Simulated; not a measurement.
# K3Sr: a trial structure relaxed, part 2 of 3

Aim: relax K3Sr from this start, Cu3Au (L1_2) type (Pm-3m, No. 221), and see where it ends.

DFT r2SCAN, scalar-relativistic, plane waves, PAW. The steps go on from the part before.

**3. Full relaxation**

input.yaml

```yaml
crystal:
  lattice:
    - [6.0840473986, 0.0, 0.0]
    - [0.0, 6.0840473986, 0.0]
    - [0.0, 0.0, 6.0840473986]
  atoms:
    - { symbol: K, position: [0.0, 0.5, 0.5] }
    - { symbol: K, position: [0.5, 0.0, 0.5] }
    - { symbol: K, position: [0.5, 0.5, 0.0] }
    - { symbol: Sr, position: [0.0, 0.0, 0.0] }
basis:
  ecutwfc: 500
kpoints:
  mp_grid: { grid: [8, 8, 8] }
hamiltonian:
  xc: r2scan
scf:
  occupations: { method: gaussian, width: 0.1 }
output:
  forces: true
  stress: true
  eigenvalues: true
relax:
  adjacent_minimum: "off"
  f_tol: 0.01
  max_steps: 80
  cell: { stress_tol: 0.05 }
```

Launch:

```
$ dft run input.yaml --threads 1 --pin off --max-ram 2560MiB --backend cpu --events-out ev --progress --plain --runs-dir out
```

Log:

```text
Warning: RAYON_NUM_THREADS=1 ignored (pool sized by the plan → 1); use --threads N
Engine: dft, x86_64-unknown-linux-gnu
Pseudopotentials: kind: paw
Pseudopotential: K, paw, valence charge 9, recommended cutoff 500 eV (meta_gga), K.paw
Pseudopotential: Sr, paw, valence charge 10, recommended cutoff 500 eV (meta_gga), Sr.paw
Functional definition: r2SCAN
  parameter k0 = 0.174
  parameter k1 = 0.065
  parameter a1 = 4.9479
  exchange = r2scan_x(k0 = k0, k1 = k1, a1 = a1)
  correlation = r2scan_c
Crystal: 4 atoms, lattice volume = 225.205 Å³
Basis set: ecut = 500 eV, 5743 PW (Γ), exchange–correlation on 180×180×180 points (64 copies of the dense FFT grid, shifted against one another)
Bands: 23, of which v1, the nominal top of the filled ones, is band 19 counted from 1 (18 counted from 0)
Symmetry: 48 space group operations
Space group: Pm-3m (ITA 221), of the structure as read, at distance tolerance 6.1e-5 Å
k-points: 35 of 512
Non-local potential: K, projectors of the file, l = 0: 3, l = 1: 2, l = 2: 2
Non-local potential: Sr, projectors of the file, l = 0: 3, l = 1: 2, l = 2: 2
PAW form: soft (Blöchl's): semilocal exchange-correlation on the pseudo side does not see the compensation charge
PAW frozen core: K, regenerated for the run's functional (the file was generated under x = pbe(κ = 0.804, μ = 0.2195149727645171), c = pbe(β = 0.06672455060314922))
PAW frozen core: Sr, regenerated for the run's functional (the file was generated under x = pbe(κ = 0.804, μ = 0.2195149727645171), c = pbe(β = 0.06672455060314922))
PAW one-centre angular grid: K, 302 points (default); XC on 160 Gauss nodes
PAW one-centre angular grid: Sr, 302 points (default); XC on 160 Gauss nodes
Initial density: superposition of atomic densities (neutral atoms: chi_scale 0, normalization atom), corrected by the library's trained network
Initial wavefunctions: pseudopotential atomic-orbital guess
Functional: x = r2scan, c = r2scan; τ floored in thin density (d = 2e-4 eV/Å³)
SCF iter   1: F=—  HF=-8181.819867 eV  |F-HF|=—  |Δ(HF+E_count)|=         —  Δρ=2.45e-3  dr2=5.76e-3  dr2_τ=2.43e-3  ethr=1.77e-3  ⟨swp⟩=7.8  Hψ=4678  notcnv=0
preconditioner: auto → Kerker (q_TF=auto, 2.019 Å⁻¹)  [metal: Δε(μ)=0.025 eV  Ē_g=2.083 eV  σ=0.100 eV  W_gap=0.14  n_scr=26 (ndim 8)  ℏωp=5.5 eV  f_vac=0.000  D(μ)=4.35/eV (n_scr^D=26)]
SCF iter   2: F=—  HF=-8181.845647 eV  |F-HF|=—  |Δ(HF+E_count)|=   2.58e-2  Δρ=1.44e-3  dr2=3.00e-3  dr2_τ=1.99e-4  ethr=1.56e-5  ⟨swp⟩=2.1  Hψ=1875  notcnv=0  defer=1
SCF iter   3: F=—  HF=-8181.849614 eV  |F-HF|=—  |Δ(HF+E_count)|=   3.97e-3  Δρ=2.96e-4  dr2=5.75e-4  dr2_τ=1.20e-5  ethr=8.10e-6  ⟨swp⟩=2.0  Hψ=1324  notcnv=0  defer=1
SCF iter   4: F=—  HF=-8181.849720 eV  |F-HF|=—  |Δ(HF+E_count)|=   1.06e-4  Δρ=1.32e-4  dr2=1.49e-4  dr2_τ=2.14e-6  ethr=1.55e-6  ⟨swp⟩=2.2  Hψ=984  notcnv=0  defer=1
SCF iter   5: F=—  HF=-8181.849703 eV  |F-HF|=—  |Δ(HF+E_count)|=   1.70e-5  Δρ=4.22e-5  dr2=5.41e-6  dr2_τ=4.12e-7  ethr=4.03e-7  ⟨swp⟩=2.0  Hψ=1326  notcnv=0  defer=1
SCF iter   6: F=—  HF=-8181.849647 eV  |F-HF|=—  |Δ(HF+E_count)|=   5.61e-5  Δρ=1.17e-5  dr2=1.35e-6  dr2_τ=5.43e-8  ethr=1.46e-8  ⟨swp⟩=2.0  Hψ=1421  notcnv=0  defer=1
SCF iter   7: F=—  HF=-8181.849647 eV  |F-HF|=—  |Δ(HF+E_count)|=   7.79e-9  Δρ=5.66e-6  dr2=3.69e-7  dr2_τ=1.36e-8  ethr=3.64e-9  ⟨swp⟩=3.0  Hψ=1372  notcnv=0  defer=1
SCF iter   8: F=-8181.849647 eV  HF=-8181.849647 eV  |F-HF|=1.13e-9  |Δ(HF+E_count)|=   5.35e-8  Δρ=1.61e-6  dr2=1.79e-8  dr2_τ=4.57e-10  ethr=2.70e-10  ⟨swp⟩=5.0  Hψ=3962  notcnv=0
SCF 1 converged in 8 iterations: F = -8181.849647 eV  dr2 = 1.79e-8
relax step   1: F+E_penalty+E_count = -8181.84964709 eV  Δ(F+E_penalty+E_count) = +0.000e0 eV  max|allowed force component| = 2.786e-29 eV/Å  Δτ_max = 0.0000 Å  P = +1.692 GPa  Ω = 225.205 Å³  (8 SCF iters, dr2 threshold 1.00e-7 eV, accepted)
Crystal: 4 atoms, lattice volume = 237.911 Å³
Basis set: ecut = 500 eV, 6031 PW (Γ), exchange–correlation on 180×180×180 points (64 copies of the dense FFT grid, shifted against one another)
Initial density: handed on by an earlier stage of this run
Initial wavefunctions: those handed on with the density
iter 1 solved again at ethr=8.19e-6 eV; its pass at ethr=3.10e-3 eV (dr2=3.03e-3 eV) is discarded
SCF iter   1: F=—  HF=-8181.791514 eV  |F-HF|=—  |Δ(HF+E_count)|=         —  Δρ=8.43e-4  dr2=3.05e-3  dr2_τ=5.22e-2  ethr=8.19e-6  ⟨swp⟩=2.7  Hψ=5196  notcnv=0
preconditioner: auto → Kerker (q_TF=auto, 2.001 Å⁻¹)  [metal: Δε(μ)=0.049 eV  Ē_g=2.042 eV  σ=0.100 eV  W_gap=0.27  n_scr=26 (ndim 8)  ℏωp=5.4 eV  f_vac=0.000  D(μ)=4.03/eV (n_scr^D=18)]
SCF iter   2: F=—  HF=-8181.961407 eV  |F-HF|=—  |Δ(HF+E_count)|=   1.70e-1  Δρ=3.64e-4  dr2=7.53e-4  dr2_τ=1.38e-4  ethr=8.19e-6  ⟨swp⟩=2.0  Hψ=1610  notcnv=0
SCF iter   3: F=—  HF=-8181.961530 eV  |F-HF|=—  |Δ(HF+E_count)|=   1.24e-4  Δρ=2.34e-4  dr2=3.77e-4  dr2_τ=6.46e-6  ethr=2.03e-6  ⟨swp⟩=2.0  Hψ=894  notcnv=0
SCF iter   4: F=—  HF=-8181.961439 eV  |F-HF|=—  |Δ(HF+E_count)|=   9.15e-5  Δρ=8.35e-5  dr2=2.16e-5  dr2_τ=1.63e-6  ethr=1.02e-6  ⟨swp⟩=3.0  Hψ=1366  notcnv=0
SCF iter   5: F=—  HF=-8181.961447 eV  |F-HF|=—  |Δ(HF+E_count)|=   7.71e-6  Δρ=4.55e-5  dr2=4.88e-6  dr2_τ=6.63e-7  ethr=5.85e-8  ⟨swp⟩=3.0  Hψ=1328  notcnv=0
SCF iter   6: F=—  HF=-8181.961445 eV  |F-HF|=—  |Δ(HF+E_count)|=   1.05e-6  Δρ=1.79e-5  dr2=9.07e-7  dr2_τ=8.81e-8  ethr=1.32e-8  ⟨swp⟩=3.0  Hψ=1453  notcnv=0
SCF iter   7: F=-8181.961446 eV  HF=-8181.961446 eV  |F-HF|=2.79e-8  |Δ(HF+E_count)|=   7.57e-8  Δρ=5.24e-6  dr2=1.02e-7  dr2_τ=6.90e-9  ethr=1.08e-9  ⟨swp⟩=7.7  Hψ=4099  notcnv=0
SCF 2 converged in 7 iterations: F = -8181.961446 eV  dr2 = 1.02e-7
relax step   2: F+E_penalty+E_count = -8181.96144553 eV  Δ(F+E_penalty+E_count) = -1.118e-1 eV  max|allowed force component| = 1.997e-29 eV/Å  Δτ_max = 0.0000 Å  P = +1.167 GPa  Ω = 237.911 Å³  energy of the carried Pulay correction = -8.290e-4 eV  (7 SCF iters, dr2 threshold 4.00e-7 eV, accepted)
Crystal: 4 atoms, lattice volume = 271.932 Å³
Basis set: ecut = 500 eV, 6931 PW (Γ), exchange–correlation on 180×180×180 points (64 copies of the dense FFT grid, shifted against one another)
iter 1 solved again at ethr=3.63e-5 eV; its pass at ethr=3.10e-3 eV (dr2=1.34e-2 eV) is discarded
SCF iter   1: F=—  HF=-8181.184674 eV  |F-HF|=—  |Δ(HF+E_count)|=         —  Δρ=2.02e-3  dr2=1.40e-2  dr2_τ=3.18e-1  ethr=3.63e-5  ⟨swp⟩=2.3  Hψ=5297  notcnv=0
preconditioner: auto → Kerker (q_TF=auto, 1.957 Å⁻¹)  [metal: Δε(μ)=0.050 eV  Ē_g=1.961 eV  σ=0.100 eV  W_gap=0.27  n_scr=32 (ndim 8)  ℏωp=5.0 eV  f_vac=0.000  D(μ)=3.68/eV (n_scr^D=18)]
SCF iter   2: F=—  HF=-8182.095104 eV  |F-HF|=—  |Δ(HF+E_count)|=   9.10e-1  Δρ=9.02e-4  dr2=2.93e-3  dr2_τ=1.17e-3  ethr=3.63e-5  ⟨swp⟩=2.2  Hψ=1617  notcnv=0
SCF iter   3: F=—  HF=-8182.095453 eV  |F-HF|=—  |Δ(HF+E_count)|=   3.49e-4  Δρ=5.83e-4  dr2=1.56e-3  dr2_τ=7.61e-5  ethr=7.93e-6  ⟨swp⟩=1.8  Hψ=861  notcnv=0
SCF iter   4: F=—  HF=-8182.095494 eV  |F-HF|=—  |Δ(HF+E_count)|=   4.10e-5  Δρ=1.79e-4  dr2=2.06e-4  dr2_τ=8.43e-6  ethr=4.22e-6  ⟨swp⟩=3.0  Hψ=1463  notcnv=0
SCF iter   5: F=—  HF=-8182.095481 eV  |F-HF|=—  |Δ(HF+E_count)|=   1.31e-5  Δρ=1.63e-4  dr2=6.63e-5  dr2_τ=1.16e-5  ethr=5.57e-7  ⟨swp⟩=3.0  Hψ=1519  notcnv=0
SCF iter   6: F=—  HF=-8182.095462 eV  |F-HF|=—  |Δ(HF+E_count)|=   1.85e-5  Δρ=5.40e-5  dr2=8.87e-6  dr2_τ=9.49e-7  ethr=1.79e-7  ⟨swp⟩=2.9  Hψ=1426  notcnv=0
SCF iter   7: F=—  HF=-8182.095461 eV  |F-HF|=—  |Δ(HF+E_count)|=   1.51e-6  Δρ=1.08e-5  dr2=4.75e-7  dr2_τ=3.30e-8  ethr=2.40e-8  ⟨swp⟩=2.4  Hψ=1455  notcnv=0
SCF iter   8: F=-8182.095461 eV  HF=-8182.095461 eV  |F-HF|=1.22e-7  |Δ(HF+E_count)|=   5.98e-9  Δρ=9.93e-6  dr2=2.82e-7  dr2_τ=3.60e-8  ethr=1.08e-9  ⟨swp⟩=6.8  Hψ=3644  notcnv=0
SCF 3 converged in 8 iterations: F = -8182.095461 eV  dr2 = 2.82e-7
relax step   3: F+E_penalty+E_count = -8182.09546052 eV  Δ(F+E_penalty+E_count) = -1.340e-1 eV  max|allowed force component| = 2.541e-29 eV/Å  Δτ_max = 0.0000 Å  P = +0.206 GPa  Ω = 271.932 Å³  energy of the carried Pulay correction = -2.841e-3 eV  (8 SCF iters, dr2 threshold 4.00e-7 eV, accepted)
Crystal: 4 atoms, lattice volume = 280.516 Å³
Basis set: ecut = 500 eV, 7123 PW (Γ), exchange–correlation on 180×180×180 points (64 copies of the dense FFT grid, shifted against one another)
iter 1 solved again at ethr=1.61e-6 eV; its pass at ethr=3.10e-3 eV (dr2=5.96e-4 eV) is discarded
SCF iter   1: F=—  HF=-8182.045307 eV  |F-HF|=—  |Δ(HF+E_count)|=         —  Δρ=3.81e-4  dr2=5.51e-4  dr2_τ=1.66e-2  ethr=1.61e-6  ⟨swp⟩=3.2  Hψ=5287  notcnv=0
preconditioner: auto → Kerker (q_TF=auto, 1.947 Å⁻¹)  [metal: Δε(μ)=0.049 eV  Ē_g=1.952 eV  σ=0.100 eV  W_gap=0.27  n_scr=32 (ndim 8)  ℏωp=5.0 eV  f_vac=0.000  D(μ)=3.65/eV (n_scr^D=18)]
SCF iter   2: F=—  HF=-8182.101414 eV  |F-HF|=—  |Δ(HF+E_count)|=   5.61e-2  Δρ=1.48e-4  dr2=7.06e-5  dr2_τ=3.63e-5  ethr=1.49e-6  ⟨swp⟩=2.9  Hψ=1680  notcnv=0
SCF iter   3: F=—  HF=-8182.101420 eV  |F-HF|=—  |Δ(HF+E_count)|=   5.80e-6  Δρ=9.91e-5  dr2=3.61e-5  dr2_τ=1.88e-6  ethr=1.91e-7  ⟨swp⟩=2.3  Hψ=1052  notcnv=0
SCF iter   4: F=—  HF=-8182.101439 eV  |F-HF|=—  |Δ(HF+E_count)|=   1.90e-5  Δρ=2.96e-5  dr2=5.38e-6  dr2_τ=1.35e-7  ethr=9.77e-8  ⟨swp⟩=2.1  Hψ=1271  notcnv=0
SCF iter   5: F=—  HF=-8182.101442 eV  |F-HF|=—  |Δ(HF+E_count)|=   2.96e-6  Δρ=2.10e-5  dr2=1.59e-6  dr2_τ=1.52e-7  ethr=1.46e-8  ⟨swp⟩=2.0  Hψ=1329  notcnv=0
SCF iter   6: F=-8182.101441 eV  HF=-8182.101441 eV  |F-HF|=3.06e-8  |Δ(HF+E_count)|=   5.94e-7  Δρ=3.35e-6  dr2=7.59e-8  dr2_τ=6.01e-9  ethr=2.86e-10  ⟨swp⟩=5.7  Hψ=4312  notcnv=0
SCF 4 converged in 6 iterations: F = -8182.101441 eV  dr2 = 7.59e-8
relax step   4: F+E_penalty+E_count = -8182.10144132 eV  Δ(F+E_penalty+E_count) = -5.981e-3 eV  max|allowed force component| = 4.372e-30 eV/Å  Δτ_max = 0.0000 Å  P = +0.039 GPa  Ω = 280.516 Å³  energy of the carried Pulay correction = -3.306e-3 eV  (6 SCF iters, dr2 threshold 1.06e-7 eV, accepted)
Crystal: 4 atoms, lattice volume = 282.591 Å³
iter 1 solved again at ethr=1.58e-7 eV; its pass at ethr=3.10e-3 eV (dr2=5.84e-5 eV) is discarded
SCF iter   1: F=—  HF=-8182.098614 eV  |F-HF|=—  |Δ(HF+E_count)|=         —  Δρ=7.89e-5  dr2=2.57e-5  dr2_τ=9.35e-4  ethr=1.58e-7  ⟨swp⟩=3.4  Hψ=5150  notcnv=0
preconditioner: auto → Kerker (q_TF=auto, 1.944 Å⁻¹)  [metal: Δε(μ)=0.049 eV  Ē_g=1.948 eV  σ=0.100 eV  W_gap=0.27  n_scr=32 (ndim 8)  ℏωp=4.9 eV  f_vac=0.000  D(μ)=3.66/eV (n_scr^D=18)]
SCF iter   2: F=—  HF=-8182.101657 eV  |F-HF|=—  |Δ(HF+E_count)|=   3.04e-3  Δρ=3.15e-5  dr2=3.56e-6  dr2_τ=1.51e-6  ethr=6.95e-8  ⟨swp⟩=2.9  Hψ=1548  notcnv=0
SCF iter   3: F=—  HF=-8182.101594 eV  |F-HF|=—  |Δ(HF+E_count)|=   6.32e-5  Δρ=2.18e-5  dr2=1.98e-6  dr2_τ=7.93e-8  ethr=9.62e-9  ⟨swp⟩=3.0  Hψ=1457  notcnv=0
SCF iter   4: F=—  HF=-8182.101595 eV  |F-HF|=—  |Δ(HF+E_count)|=   1.22e-6  Δρ=6.95e-6  dr2=3.77e-7  dr2_τ=6.01e-9  ethr=5.34e-9  ⟨swp⟩=3.0  Hψ=1501  notcnv=0
SCF iter   5: F=—  HF=-8182.101595 eV  |F-HF|=—  |Δ(HF+E_count)|=   1.20e-7  Δρ=5.36e-6  dr2=9.63e-8  dr2_τ=8.72e-9  ethr=1.02e-9  ⟨swp⟩=2.0  Hψ=1326  notcnv=0
SCF iter   6: F=—  HF=-8182.101595 eV  |F-HF|=—  |Δ(HF+E_count)|=   1.62e-8  Δρ=8.81e-7  dr2=4.48e-9  dr2_τ=2.25e-10  ethr=2.60e-10  ⟨swp⟩=2.0  Hψ=1326  notcnv=0
SCF iter   7: F=—  HF=-8182.101595 eV  |F-HF|=—  |Δ(HF+E_count)|=  6.08e-10  Δρ=2.97e-7  dr2=8.49e-10  dr2_τ=1.84e-11  ethr=1.21e-11  ⟨swp⟩=2.5  Hψ=1501  notcnv=0
SCF iter   8: F=—  HF=-8182.101595 eV  |F-HF|=—  |Δ(HF+E_count)|=  1.67e-10  Δρ=1.30e-7  dr2=1.83e-10  dr2_τ=5.43e-12  ethr=2.30e-12  ⟨swp⟩=2.9  Hψ=1311  notcnv=0
SCF iter   9: F=—  HF=-8182.101595 eV  |F-HF|=—  |Δ(HF+E_count)|=  1.82e-11  Δρ=8.69e-8  dr2=4.84e-11  dr2_τ=2.69e-12  ethr=1.00e-12  ⟨swp⟩=4.9  Hψ=2822  notcnv=0
SCF iter  10: F=-8182.101595 eV  HF=-8182.101595 eV  |F-HF|=2.73e-12  |Δ(HF+E_count)|=  2.73e-12  Δρ=2.94e-8  dr2=9.54e-12  dr2_τ=1.86e-13  ethr=1.00e-12  ⟨swp⟩=4.8  Hψ=2382  notcnv=0
SCF 5 converged in 10 iterations: F = -8182.101595 eV  dr2 = 9.54e-12
relax step   5: F+E_penalty+E_count = -8182.10159493 eV  Δ(F+E_penalty+E_count) = -1.536e-4 eV  max|allowed force component| = 5.897e-29 eV/Å  Δτ_max = 0.0000 Å  P = +0.002 GPa  Ω = 282.591 Å³  energy of the carried Pulay correction = -3.417e-3 eV  (10 SCF iters, accepted)
Basis set: ecut = 500 eV, 7123 PW (Γ), exchange–correlation on 192×192×192 points (64 copies of the dense FFT grid, shifted against one another)
Initial wavefunctions: pseudopotential atomic-orbital guess (no wavefunctions were taken with the density)
iter 1 solved again at ethr=2.48e-7 eV; its pass at ethr=3.10e-3 eV (dr2=9.16e-5 eV) is discarded
SCF iter   1: F=—  HF=-8182.105279 eV  |F-HF|=—  |Δ(HF+E_count)|=         —  Δρ=2.56e-4  dr2=2.12e-5  dr2_τ=1.12e-4  ethr=2.48e-7  ⟨swp⟩=4.3  Hψ=7534  notcnv=0
preconditioner: auto → Kerker (q_TF=auto, 1.944 Å⁻¹)  [metal: Δε(μ)=0.049 eV  Ē_g=1.948 eV  σ=0.100 eV  W_gap=0.27  n_scr=32 (ndim 8)  ℏωp=4.9 eV  f_vac=0.000  D(μ)=3.67/eV (n_scr^D=18)]
SCF iter   2: F=—  HF=-8182.105323 eV  |F-HF|=—  |Δ(HF+E_count)|=   4.47e-5  Δρ=1.36e-4  dr2=6.64e-6  dr2_τ=6.43e-6  ethr=5.74e-8  ⟨swp⟩=2.0  Hψ=1315  notcnv=0
SCF iter   3: F=—  HF=-8182.105334 eV  |F-HF|=—  |Δ(HF+E_count)|=   1.03e-5  Δρ=1.22e-5  dr2=7.45e-7  dr2_τ=7.13e-8  ethr=1.80e-8  ⟨swp⟩=2.0  Hψ=1455  notcnv=0
SCF iter   4: F=—  HF=-8182.105525 eV  |F-HF|=—  |Δ(HF+E_count)|=   1.91e-4  Δρ=2.79e-6  dr2=1.23e-7  dr2_τ=6.32e-9  ethr=2.01e-9  ⟨swp⟩=2.1  Hψ=935  notcnv=0
SCF iter   5: F=—  HF=-8182.105525 eV  |F-HF|=—  |Δ(HF+E_count)|=   2.55e-9  Δρ=1.43e-6  dr2=3.05e-8  dr2_τ=3.59e-10  ethr=3.32e-10  ⟨swp⟩=1.9  Hψ=883  notcnv=0
SCF iter   6: F=—  HF=-8182.105525 eV  |F-HF|=—  |Δ(HF+E_count)|=   2.29e-9  Δρ=2.61e-7  dr2=6.27e-10  dr2_τ=7.85e-11  ethr=8.23e-11  ⟨swp⟩=2.0  Hψ=1331  notcnv=0
SCF iter   7: F=—  HF=-8182.105525 eV  |F-HF|=—  |Δ(HF+E_count)|=  2.56e-10  Δρ=1.72e-7  dr2=4.81e-10  dr2_τ=7.12e-12  ethr=1.69e-12  ⟨swp⟩=2.5  Hψ=1489  notcnv=0
SCF iter   8: F=—  HF=-8182.105525 eV  |F-HF|=—  |Δ(HF+E_count)|=  9.09e-12  Δρ=7.22e-8  dr2=9.66e-11  dr2_τ=1.06e-12  ethr=1.30e-12  ⟨swp⟩=2.0  Hψ=895  notcnv=0
SCF iter   9: F=-8182.105525 eV  HF=-8182.105525 eV  |F-HF|=4.55e-12  |Δ(HF+E_count)|=  1.73e-11  Δρ=1.43e-8  dr2=3.36e-12  dr2_τ=4.01e-14  ethr=1.00e-12  ⟨swp⟩=5.0  Hψ=2989  notcnv=0
SCF 6 converged in 9 iterations: F = -8182.105525 eV  dr2 = 3.36e-12
relax step   6: F+E_penalty+E_count = -8182.10552479 eV  Δ(F+E_penalty+E_count) = -3.930e-3 eV  max|allowed force component| = 9.867e-29 eV/Å  Δτ_max = 0.0000 Å  P = +0.003 GPa  Ω = 282.591 Å³  stress off target by 3.31e-3 GPa  SCF on the basis re-selected at this cell (its energy is not comparable with the rows above)  (9 SCF iters)
basis re-selected at this cell: Δ(F+E_penalty+E_count) = -3.930e-3 eV, ΔP = +0.001 GPa vs the last step (what re-selecting the basis moved, of the pressure what is left beyond the Pulay correction that the steps carried, after the strain that the cell walked since its last selection, with what the two solves' SCF thresholds leave and, on support functions, any second-order correction that the steps lacked; it is no measure of the basis error at this ecutwfc). The dense FFT grid was sized anew with the basis: this SCF ran on 48×48×48 points, the steps before it on 45×45×45, so part of this shift can come from that change (see relax.cell in the input reference). This SCF's stress stands 3.31e-3 GPa from its target on what of the cell is left free (relax.cell.stress_tol is 5.00e-2 GPa) and its largest allowed force component is 9.87e-29 eV/Å (relax.f_tol is 1.00e-2 eV/Å): within both
SCF converged after 9 iterations
Free energy (F): -8182.105525 eV
Harris-Foulkes:  -8182.105525 eV  (|F-HF|=4.55e-12)
Internal energy: -8182.087200 eV  (E = F + TS)
E sigma→0 (E₀):  -8182.096363 eV
Entropy (-TS):   -0.018324 eV (-4.581 meV/atom)
Fermi energy:    2.352540 eV
--- Per-component energies (eV) ---
  E_band       = -607.214238
  E_kinetic    = 996.542883
  E_local      = -3072.781982  (includes V_loc(G=0)·N_el)
  E_nonlocal   = 240.900573
  E_hartree    = 1013.794998
  E_xc         = -556.839525
  E_vxc        = -724.900707  (∫ρ·V_xc dr)
  E_paw        = -5079.487425  (= ΣΔE_a)
  E_vpaw       = -117.366098  (= ΣTr[D̂ρ^β])
  E_aug_tail   = -0.000007  (compensation charges beyond the density's cutoff)
  E_vtau       = 42.801097  (kinetic-family band-sum trace: ∫τ·v_τ [+ j·A + Jᵃ·Aᵃ] dr)
  E_ewald      = -1723.482124
  E_core_change = -0.734592  (= ΣΔE_core)
  E_smearing   = -0.018324  (= −TS)
  E_closure    = -0.000000  (closes the sum)
  Σ components = -8182.105525   (vs F -8182.105525, Δ=0.00e0)
--- Forces (eV/Å), atoms counted from 1 ---
  atom   1  K      0.00000000     0.00000000     0.00000000
  atom   2  K     -0.00000000    -0.00000000    -0.00000000
  atom   3  K     -0.00000000    -0.00000000    -0.00000000
  atom   4  Sr    -0.00000000    -0.00000000     0.00000000
  max |Σ_I F_I| component: 1.44e-28 eV/Å
--- Stress (GPa, compression-positive) ---
        0.003312       0.000000       0.000000
        0.000000       0.003312      -0.000000
        0.000000      -0.000000       0.003312
  P = ⅓ Tr σ = 0.0033 GPa (0.033 kbar)
--- Band table (eV; the first three rows and the last of 35) ---
  k-point 0: bands = ["-36.7475", "-30.9703", "-30.9654", "-30.9654", "-18.0549", "-18.0549", "-18.0549", "-13.7132", "-13.7132", "-13.7132", "-13.6651", "-13.6651", "-13.6651", "-13.6556", "-13.6556", "-13.6556", "-0.3848", "2.7237", "2.7237", "3.1280", "3.5543", "3.5543", "3.5543"]
  k-point 1: bands = ["-36.7475", "-30.9701", "-30.9656", "-30.9654", "-18.0550", "-18.0549", "-18.0549", "-13.7122", "-13.7122", "-13.7115", "-13.6655", "-13.6655", "-13.6652", "-13.6577", "-13.6563", "-13.6563", "-0.3180", "2.4537", "2.7644", "3.0534", "3.5520", "3.5520", "3.8928"]
  k-point 2: bands = ["-36.7475", "-30.9697", "-30.9660", "-30.9654", "-18.0552", "-18.0549", "-18.0549", "-13.7095", "-13.7095", "-13.7066", "-13.6667", "-13.6667", "-13.6655", "-13.6635", "-13.6578", "-13.6578", "-0.1222", "1.8740", "2.8711", "3.2285", "3.5460", "3.5460", "3.8804"]
  k-point 34: bands = ["-36.7475", "-30.9670", "-30.9670", "-30.9670", "-18.0554", "-18.0554", "-18.0554", "-13.7421", "-13.6940", "-13.6940", "-13.6940", "-13.6720", "-13.6720", "-13.6467", "-13.6467", "-13.6467", "1.7586", "2.4754", "2.4754", "2.4754", "2.5283", "2.5283", "2.5283"]
--- Relaxed structure (5 steps of the walk, 5 accepted, 1 SCFs on fresh bases) ---
  F+E_penalty+E_count = -8182.10552479 eV   max|allowed force component| = 9.867e-29 eV/Å   (the final SCF, on the basis selected at the relaxed cell)
  cell:  # Å, volume = 282.5905 Å³
    - [6.562246456687903, -1.5407439555097887e-33, 1.0271626370065257e-33]
    - [-1.5407439555097887e-33, 6.562246456687903, -6.419766481290786e-35]
    - [5.1358131850326295e-34, -1.925929944387236e-34, 6.562246456687903]
  atoms:
    - { symbol: K, position: [-3.2974381928040805e-36, 0.4999999999999999, 0.4999999999999999] }
    - { symbol: K, position: [0.4999999999999999, -3.2974381919395186e-36, 0.4999999999999999] }
    - { symbol: K, position: [0.4999999999999999, 0.4999999999999999, -6.265132564782862e-36] }
    - { symbol: Sr, position: [-1.3849240404181514e-35, 4.616413468614444e-36, 4.2866696493746766e-36] }
```

Run time: 79 s. Hardware: 1 thread of Intel Xeon 6975P-C (Granite Rapids), shared host; peak memory 1.1 GiB.

Relaxation path:

| step | E - E(step 1) (eV/cell) | largest force component (eV/Å) | pressure (GPa) | volume (Å³) |
| --- | --- | --- | --- | --- |
| 1 | 0.0000 | 0.0000 | 1.69 | 225.20 |
| 2 | -0.1118 | 0.0000 | 1.17 | 237.91 |
| 3 | -0.2458 | 0.0000 | 0.21 | 271.93 |
| 4 | -0.2518 | 0.0000 | 0.04 | 280.52 |
| 5 | -0.2519 | 0.0000 | 0.00 | 282.59 |
| 6 | -0.2559 | 0.0000 | 0.00 | 282.59 |

Step 1 is the start. Step 6 repeats the geometry before it on a plane-wave basis chosen anew for that cell, so its energy need not be comparable with the rows above.

|  | before | after | change |
| --- | --- | --- | --- |
| a (Å) | 6.084 | 6.562 | +7.9 % |
| b (Å) | 6.084 | 6.562 | +7.9 % |
| c (Å) | 6.084 | 6.562 | +7.9 % |
| volume (Å³/atom) | 56.30 | 70.65 | +25.5 % |
| shortest distance (Å) | 4.302 | 4.640 | +7.9 % |
| space group (0.01 Å) | Pm-3m | Pm-3m | same |

Forces and stress were held to the start's 48 operations: a distortion of lower symmetry was not tested.

[end of part 2 of 3]
